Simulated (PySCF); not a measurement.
# CH5NO2Si2: core binding energies at several levels of theory, part 3 of 4

PySCF 2.14.0. Atoms count from 0. Earlier steps stand in the parts before.

### 6 X-ray photoelectron lines: HF, X2C

What the job is given:

```
{"job": {"kind": "xps", "xc": "HF"}, "charge": 0, "multiplicity": 1}
N     -2.890842    -0.559421    -1.188173
C     -2.234152    -0.217179    -0.294106
Si    -1.023606     0.312569     1.024334
Si     1.024351    -0.048365    -0.059220
O      0.949587     0.675160    -1.551191
O      2.181835     0.713120     0.841614
H     -1.299311     1.749661     1.305646
H     -1.298244    -0.522857     2.227883
H      1.291476    -1.514278    -0.201001
H      0.350939     0.301557    -2.206608
H      3.079788     0.722143     0.494452
```

Level: delta-SCF UKS HF, pcX-2 on the ionised atom, pcseg-1 elsewhere, spin-free X2C.

What it wrote:

```text
ground state, core basis on atom 0 (N), 148 functions
  cycle   1  E = -823.92031548  |g| = 7.65e-01
  cycle   2  E = -824.01432523  |g| = 5.57e-01
  cycle   3  E = -824.07632722  |g| = 9.35e-02
  cycle   4  E = -824.07903543  |g| = 4.52e-02
  cycle   5  E = -824.07954069  |g| = 8.65e-03
  cycle   6  E = -824.07957435  |g| = 2.76e-03
  cycle   7  E = -824.07957741  |g| = 6.57e-04
  cycle   8  E = -824.07957757  |g| = 1.78e-04
  E(ground) = -824.07957757 Eh
hole in N 1s of atom 0
  cycle   1  E = -808.48381371  |g| = 1.82e+00
  cycle   2  E = -808.74058361  |g| = 1.24e+00
  cycle   3  E = -809.16749172  |g| = 2.17e-01
  cycle   4  E = -809.18576447  |g| = 5.59e-02
  cycle   5  E = -809.18793633  |g| = 2.71e-02
  cycle   6  E = -809.19002673  |g| = 2.17e-02
  cycle   7  E = -809.19217471  |g| = 1.70e-02
  cycle   8  E = -809.19402874  |g| = 1.04e-02
  cycle   9  E = -809.19431007  |g| = 1.72e-03
  cycle  10  E = -809.19431284  |g| = 8.48e-04
  cycle  11  E = -809.19431409  |g| = 3.91e-04
  E(ion) = -809.19431409 Eh   <S^2> = 0.9937   hole on atom = 1.000   binding energy = 405.049 eV
ground state, core basis on atom 1 (C), 148 functions
  cycle   1  E = -824.07243888  |g| = 3.31e-02
  cycle   2  E = -824.07252660  |g| = 1.92e-02
  cycle   3  E = -824.07259738  |g| = 6.41e-03
  cycle   4  E = -824.07260621  |g| = 2.84e-04
  E(ground) = -824.07260621 Eh
hole in C 1s of atom 1
  cycle   1  E = -812.80536726  |g| = 1.48e+00
  cycle   2  E = -813.00731753  |g| = 9.79e-01
  cycle   3  E = -813.30328625  |g| = 3.05e-01
  cycle   4  E = -813.33924352  |g| = 5.73e-02
  cycle   5  E = -813.34183184  |g| = 2.86e-02
  cycle   6  E = -813.34417579  |g| = 2.77e-02
  cycle   7  E = -813.34634636  |g| = 2.75e-02
  cycle   8  E = -813.35073311  |g| = 2.62e-02
  cycle   9  E = -813.33514596  |g| = 1.02e-01
  cycle  10  E = -813.35878050  |g| = 1.15e-02
  cycle  11  E = -813.35974045  |g| = 1.59e-03
  cycle  12  E = -813.35973622  |g| = 1.44e-03
  cycle  13  E = -813.35974179  |g| = 7.00e-04
  cycle  14  E = -813.35974417  |g| = 1.55e-04
  E(ion) = -813.35974417 Eh   <S^2> = 1.3395   hole on atom = 1.000   binding energy = 291.512 eV
ground state, core basis on atom 2 (Si), 159 functions
  cycle   1  E = -824.13373554  |g| = 7.26e-02
  cycle   2  E = -824.13392062  |g| = 7.06e-03
  cycle   3  E = -824.13393058  |g| = 3.15e-03
  cycle   4  E = -824.13393286  |g| = 1.43e-03
  cycle   5  E = -824.13393342  |g| = 3.32e-04
  E(ground) = -824.13393342 Eh
hole in Si 1s of atom 2
  cycle   1  E = -755.15383726  |g| = 4.32e+00
  cycle   2  E = -756.09601499  |g| = 1.02e+00
  cycle   3  E = -756.19751747  |g| = 1.62e-01
  cycle   4  E = -756.20343463  |g| = 1.02e-01
  cycle   5  E = -756.20794020  |g| = 8.83e-03
  cycle   6  E = -756.20799691  |g| = 3.53e-03
  cycle   7  E = -756.20801474  |g| = 2.04e-03
  cycle   8  E = -756.20802362  |g| = 1.33e-03
  cycle   9  E = -756.20802950  |g| = 8.57e-04
  cycle  10  E = -756.20803269  |g| = 7.27e-04
  cycle  11  E = -756.20803492  |g| = 7.02e-04
  cycle  12  E = -756.20803741  |g| = 6.85e-04
  cycle  13  E = -756.20804508  |g| = 6.33e-04
  cycle  14  E = -756.20806927  |g| = 4.27e-04
  cycle  15  E = -756.20808116  |g| = 1.96e-04
  E(ion) = -756.20808116 Eh   <S^2> = 0.7648   hole on atom = 1.000   binding energy = 1848.357 eV
hole in Si 2p of atom 2
  cycle   1  E = -819.86445586  |g| = 1.20e+00
  cycle   2  E = -820.14588826  |g| = 4.21e-01
  cycle   3  E = -820.18144662  |g| = 1.11e-01
  cycle   4  E = -820.18603958  |g| = 3.84e-02
  cycle   5  E = -820.18680147  |g| = 7.38e-03
  cycle   6  E = -820.18687545  |g| = 4.24e-03
  cycle   7  E = -820.18691496  |g| = 2.70e-03
  cycle   8  E = -820.18693563  |g| = 2.03e-03
  cycle   9  E = -820.18695119  |g| = 1.81e-03
  cycle  10  E = -820.18696523  |g| = 1.76e-03
  cycle  11  E = -820.18699000  |g| = 1.70e-03
  cycle  12  E = -820.18705610  |g| = 1.54e-03
  cycle  13  E = -820.18716934  |g| = 1.11e-03
  cycle  14  E = -820.18722439  |g| = 5.14e-04
  cycle  15  E = -820.18722515  |g| = 4.10e-04
  E(ion) = -820.18722515 Eh   <S^2> = 0.8031   hole on atom = 1.002   binding energy = 107.395 eV
  2p3/2 = 107.178 eV   2p1/2 = 107.772 eV
ground state, core basis on atom 3 (Si), 159 functions
  cycle   1  E = -824.15148734  |g| = 8.05e-02
  cycle   2  E = -824.15195826  |g| = 1.05e-02
  cycle   3  E = -824.15198128  |g| = 2.83e-03
  cycle   4  E = -824.15198351  |g| = 9.23e-04
  cycle   5  E = -824.15198386  |g| = 4.19e-04
  E(ground) = -824.15198386 Eh
hole in Si 1s of atom 3
  cycle   1  E = -755.15137741  |g| = 4.32e+00
  cycle   2  E = -756.08115321  |g| = 1.02e+00
  cycle   3  E = -756.18744404  |g| = 1.35e-01
  cycle   4  E = -756.19278463  |g| = 5.83e-02
  cycle   5  E = -756.19410342  |g| = 1.04e-02
  cycle   6  E = -756.19417585  |g| = 5.33e-03
  cycle   7  E = -756.19419971  |g| = 2.28e-03
  cycle   8  E = -756.19420705  |g| = 1.07e-03
  cycle   9  E = -756.19420998  |g| = 4.34e-04
  E(ion) = -756.19420998 Eh   <S^2> = 0.7540   hole on atom = 1.000   binding energy = 1849.225 eV
hole in Si 2p of atom 3
  cycle   1  E = -819.86956659  |g| = 1.21e+00
  cycle   2  E = -820.14590877  |g| = 4.24e-01
  cycle   3  E = -820.18346913  |g| = 6.42e-02
  cycle   4  E = -820.18501648  |g| = 3.07e-02
  cycle   5  E = -820.18549703  |g| = 9.10e-03
  cycle   6  E = -820.18558349  |g| = 5.36e-03
  cycle   7  E = -820.18562183  |g| = 2.60e-03
  cycle   8  E = -820.18563538  |g| = 1.12e-03
  cycle   9  E = -820.18563902  |g| = 3.57e-04
  E(ion) = -820.18563902 Eh   <S^2> = 0.7601   hole on atom = 1.002   binding energy = 107.930 eV
  2p3/2 = 107.744 eV   2p1/2 = 108.339 eV
ground state, core basis on atom 4 (O), 148 functions
  cycle   1  E = -824.10062750  |g| = 3.62e-02
  cycle   2  E = -824.10074600  |g| = 8.70e-03
  cycle   3  E = -824.10075738  |g| = 4.91e-03
  cycle   4  E = -824.10076173  |g| = 6.58e-04
  cycle   5  E = -824.10076196  |g| = 3.41e-04
  E(ground) = -824.10076196 Eh
hole in O 1s of atom 4
  cycle   1  E = -803.51091804  |g| = 2.20e+00
  cycle   2  E = -804.04741702  |g| = 1.13e+00
  cycle   3  E = -804.31379245  |g| = 9.76e-02
  cycle   4  E = -804.31651447  |g| = 2.25e-02
  cycle   5  E = -804.31683851  |g| = 1.39e-02
  cycle   6  E = -804.31699035  |g| = 5.61e-03
  cycle   7  E = -804.31702211  |g| = 2.39e-03
  cycle   8  E = -804.31702617  |g| = 9.46e-04
  cycle   9  E = -804.31702716  |g| = 2.80e-04
  E(ion) = -804.31702716 Eh   <S^2> = 0.7678   hole on atom = 1.000   binding energy = 538.343 eV
```

Wall time 40 s (1 thread of Arm Neoverse V1, shared host); peak memory 0.53 GiB.

The holes in one table. −ε is the ground-state orbital energy:

```csv
hole,stands for,environment,ΔSCF (eV; 2p as the shell's mean),−ε (eV),⟨S²⟩
N1s on N0,N0,nitrile nitrogen,405.05 (doubtful),424.4,0.994
C1s on C1,C1,nitrile carbon,291.51 (doubtful),306.6,1.339
Si1s on Si2,Si2,"silicon bonded to C, Si, 2 H",1848.36,1877.0,0.765
Si2p on Si2,Si2,"silicon bonded to C, Si, 2 H",107.38,116.2,0.803
Si1s on Si3,Si3,"silicon bonded to 2 O, Si, H",1849.23,1877.6,0.754
Si2p on Si3,Si3,"silicon bonded to 2 O, Si, H",107.94,116.5,0.760
O1s on O4,"O4, O5","oxygen bonded to Si, H",538.34,560.3,0.768
```

Each hole run stands for the others of its class of like atoms.

Doubtful: the ion did not converge, its hole moved, or its ⟨S²⟩ is well above 0.75.

With the spin-orbit splitting: Si2 2p3/2 107.18, 2p1/2 107.77 eV; Si3 2p3/2 107.74, 2p1/2 108.34 eV. The table gives each 2p level as the mean over the whole 2p shell (two parts 2p3/2, one part 2p1/2), which differs a little from the single hole in the log.

### 7 Core-electron binding energies: SCAN, X2C

Settings changed since step 6:

```diff
@@ -1,2 +1,2 @@
-{"job": {"kind": "xps", "xc": "HF"}, "charge": 0, "multiplicity": 1}
+{"job": {"kind": "xps", "basis": "pcX-1"}, "charge": 0, "multiplicity": 1}
 N     -2.890842    -0.559421    -1.188173
```

With the program's defaults for keys left out, this is: delta-SCF UKS SCAN, pcX-1 on the ionised atom, pcseg-1 elsewhere, spin-free X2C.

What it wrote:

```text
ground state, core basis on atom 0 (N), 127 functions
  cycle   1  E = -826.26015522  |g| = 9.59e-01
  cycle   2  E = -825.63514794  |g| = 1.97e+00
  cycle   3  E = -826.41511845  |g| = 3.29e-01
  cycle   4  E = -826.43260874  |g| = 1.89e-01
  cycle   5  E = -826.44030977  |g| = 3.58e-02
  cycle   6  E = -826.44056730  |g| = 1.46e-02
  cycle   7  E = -826.44060289  |g| = 4.41e-03
  cycle   8  E = -826.44060855  |g| = 1.22e-03
  cycle   9  E = -826.44061206  |g| = 2.70e-04
  E(ground) = -826.51340803 Eh
hole in N 1s of atom 0
  cycle   1  E = -810.84736443  |g| = 1.84e+00
  cycle   2  E = -806.06242714  |g| = 2.83e+00
  cycle   3  E = -810.54746056  |g| = 1.33e+00
  cycle   4  E = -811.31529554  |g| = 7.33e-01
  cycle   5  E = -811.47875027  |g| = 4.10e-01
  cycle   6  E = -811.53501921  |g| = 1.30e-01
  cycle   7  E = -811.54797742  |g| = 5.12e-02
  cycle   8  E = -811.54935413  |g| = 1.49e-02
  cycle   9  E = -811.54957354  |g| = 8.74e-03
  cycle  10  E = -811.54964149  |g| = 6.90e-03
  cycle  11  E = -811.54968743  |g| = 3.26e-03
  cycle  12  E = -811.54970384  |g| = 1.07e-03
  cycle  13  E = -811.54970399  |g| = 3.86e-04
  E(ion) = -811.62240960 Eh   <S^2> = 0.8160   hole on atom = 1.000   binding energy = 405.205 eV
ground state, core basis on atom 1 (C), 127 functions
  cycle   1  E = -826.43568293  |g| = 7.62e-02
  cycle   2  E = -826.42468556  |g| = 2.31e-01
  cycle   3  E = -826.43688261  |g| = 1.16e-02
  cycle   4  E = -826.43691558  |g| = 3.89e-03
  cycle   5  E = -826.43691949  |g| = 9.02e-04
  cycle   6  E = -826.43691910  |g| = 3.90e-04
  E(ground) = -826.51302003 Eh
hole in C 1s of atom 1
  cycle   1  E = -815.16491360  |g| = 1.50e+00
  cycle   2  E = -809.21664029  |g| = 2.80e+00
  cycle   3  E = -811.26758282  |g| = 2.05e+00
  cycle   4  E = -815.39637657  |g| = 8.57e-01
  cycle   5  E = -815.63148023  |g| = 4.31e-01
  cycle   6  E = -815.69361942  |g| = 1.52e-01
  cycle   7  E = -815.71331856  |g| = 3.37e-02
  cycle   8  E = -815.71386815  |g| = 1.99e-02
  cycle   9  E = -815.71407762  |g| = 1.15e-02
  cycle  10  E = -815.71419502  |g| = 4.96e-03
  cycle  11  E = -815.71425803  |g| = 3.21e-03
  cycle  12  E = -815.71429376  |g| = 1.24e-03
  cycle  13  E = -815.71429499  |g| = 4.46e-04
  E(ion) = -815.78842706 Eh   <S^2> = 0.8182   hole on atom = 1.000   binding energy = 291.831 eV
ground state, core basis on atom 2 (Si), 139 functions
  cycle   1  E = -826.53435113  |g| = 1.85e-01
  cycle   2  E = -826.53040227  |g| = 1.42e-01
  cycle   3  E = -826.52468483  |g| = 2.11e-01
  cycle   4  E = -826.53498694  |g| = 1.61e-02
  cycle   5  E = -826.53505874  |g| = 4.39e-03
  cycle   6  E = -826.53506313  |g| = 1.50e-03
  cycle   7  E = -826.53506528  |g| = 2.65e-04
  E(ground) = -826.56759767 Eh
hole in Si 1s of atom 2
  cycle   1  E = -757.57508102  |g| = 4.35e+00
  cycle   2  E = -757.25507212  |g| = 2.32e+00
  cycle   3  E = -757.18611262  |g| = 1.63e+00
  cycle   4  E = -758.40034173  |g| = 7.13e-01
  cycle   5  E = -758.58968012  |g| = 3.06e-01
  cycle   6  E = -758.63230369  |g| = 1.19e-01
  cycle   7  E = -758.63750836  |g| = 3.47e-02
  cycle   8  E = -758.63802376  |g| = 9.26e-03
  cycle   9  E = -758.63806660  |g| = 3.30e-03
  cycle  10  E = -758.63806919  |g| = 1.79e-03
  cycle  11  E = -758.63807144  |g| = 3.25e-04
  E(ion) = -758.67899991 Eh   <S^2> = 0.7523   hole on atom = 1.000   binding energy = 1847.343 eV
hole in Si 2p of atom 2
  cycle   1  E = -822.22976766  |g| = 1.23e+00
  cycle   2  E = -821.78894723  |g| = 1.34e+00
  cycle   3  E = -822.13593775  |g| = 9.29e-01
  cycle   4  E = -822.53535000  |g| = 2.11e-01
  cycle   5  E = -822.54868429  |g| = 1.24e-01
  cycle   6  E = -822.55527945  |g| = 4.69e-02
  cycle   7  E = -822.55623415  |g| = 1.09e-02
  cycle   8  E = -822.55628719  |g| = 3.39e-03
  cycle   9  E = -822.55629175  |g| = 1.58e-03
  cycle  10  E = -822.55629282  |g| = 3.84e-04
  E(ion) = -822.60021611 Eh   <S^2> = 0.7518   hole on atom = 1.002   binding energy = 107.958 eV
  2p3/2 = 107.706 eV   2p1/2 = 108.329 eV
ground state, core basis on atom 3 (Si), 139 functions
  cycle   1  E = -826.53785516  |g| = 1.85e-01
  cycle   2  E = -826.53762955  |g| = 5.90e-02
  cycle   3  E = -826.53602796  |g| = 1.00e-01
  cycle   4  E = -826.53812459  |g| = 3.04e-02
  cycle   5  E = -826.53831277  |g| = 8.97e-03
  cycle   6  E = -826.53833108  |g| = 9.69e-04
  cycle   7  E = -826.53832887  |g| = 1.82e-04
  E(ground) = -826.57060381 Eh
hole in Si 1s of atom 3
  cycle   1  E = -757.55620379  |g| = 4.35e+00
  cycle   2  E = -757.55852136  |g| = 2.18e+00
  cycle   3  E = -757.99370825  |g| = 1.07e+00
  cycle   4  E = -758.40183334  |g| = 6.58e-01
  cycle   5  E = -758.53748809  |g| = 3.74e-01
  cycle   6  E = -758.60270351  |g| = 1.01e-01
  cycle   7  E = -758.60659685  |g| = 2.71e-02
  cycle   8  E = -758.60694040  |g| = 4.16e-03
  cycle   9  E = -758.60694851  |g| = 2.12e-03
  cycle  10  E = -758.60695111  |g| = 1.01e-03
  cycle  11  E = -758.60695191  |g| = 2.45e-04
  E(ion) = -758.64705613 Eh   <S^2> = 0.7521   hole on atom = 1.000   binding energy = 1848.294 eV
hole in Si 2p of atom 3
  cycle   1  E = -822.21801551  |g| = 1.23e+00
  cycle   2  E = -822.03560931  |g| = 1.16e+00
  cycle   3  E = -822.43614629  |g| = 4.67e-01
  cycle   4  E = -822.50454945  |g| = 2.71e-01
  cycle   5  E = -822.53142503  |g| = 1.27e-01
  cycle   6  E = -822.53818954  |g| = 3.93e-02
  cycle   7  E = -822.53891727  |g| = 3.97e-03
  cycle   8  E = -822.53892391  |g| = 2.22e-03
  cycle   9  E = -822.53892640  |g| = 6.34e-04
  cycle  10  E = -822.53892639  |g| = 4.31e-04
  E(ion) = -822.58178689 Eh   <S^2> = 0.7521   hole on atom = 1.003   binding energy = 108.541 eV
  2p3/2 = 108.371 eV   2p1/2 = 108.994 eV
ground state, core basis on atom 4 (O), 127 functions
  cycle   1  E = -826.44058901  |g| = 3.83e-02
  cycle   2  E = -826.44046359  |g| = 4.03e-02
  cycle   3  E = -826.44081957  |g| = 1.65e-02
  cycle   4  E = -826.44084559  |g| = 1.08e-02
  cycle   5  E = -826.44087265  |g| = 3.87e-03
  cycle   6  E = -826.44087815  |g| = 2.99e-04
  E(ground) = -826.51222830 Eh
hole in O 1s of atom 4
  cycle   1  E = -805.82671252  |g| = 2.21e+00
  cycle   2  E = -804.75492901  |g| = 2.34e+00
  cycle   3  E = -806.44311338  |g| = 6.39e-01
  cycle   4  E = -806.41775746  |g| = 6.59e-01
  cycle   5  E = -806.59662503  |g| = 2.60e-01
  cycle   6  E = -806.62809092  |g| = 8.61e-02
  cycle   7  E = -806.63075939  |g| = 2.65e-02
  cycle   8  E = -806.63106402  |g| = 6.90e-03
  cycle   9  E = -806.63109331  |g| = 1.95e-03
  cycle  10  E = -806.63109739  |g| = 7.21e-04
  cycle  11  E = -806.63109715  |g| = 2.45e-04
  E(ion) = -806.70413334 Eh   <S^2> = 0.7609   hole on atom = 1.000   binding energy = 539.006 eV
```

Run time: 36 s. Hardware: 1 thread of Arm Neoverse V1, shared host; peak memory 0.53 GiB.

Binding energies by hole, beside the orbital energy of the ground state; the difference holds orbital relaxation and, for a density functional, its self-interaction error:

```csv
hole,stands for,environment,ΔSCF (eV; 2p as the shell's mean),−ε (eV),⟨S²⟩
N1s on N0,N0,nitrile nitrogen,405.20,386.1,0.816
C1s on C1,C1,nitrile carbon,291.83,274.3,0.818
Si1s on Si2,Si2,"silicon bonded to C, Si, 2 H",1847.34,1794.3,0.752
Si2p on Si2,Si2,"silicon bonded to C, Si, 2 H",107.91,97.2,0.752
Si1s on Si3,Si3,"silicon bonded to 2 O, Si, H",1848.29,1794.9,0.752
Si2p on Si3,Si3,"silicon bonded to 2 O, Si, H",108.58,97.7,0.752
O1s on O4,"O4, O5","oxygen bonded to Si, H",539.01,516.9,0.761
```

Each hole run stands for the others of its class of like atoms.

With the spin-orbit splitting: Si2 2p3/2 107.71, 2p1/2 108.33 eV; Si3 2p3/2 108.37, 2p1/2 108.99 eV. The table gives each 2p level as the mean over the whole 2p shell (two parts 2p3/2, one part 2p1/2), which differs a little from the single hole in the log.

(Part 3 of 4 ends here.)
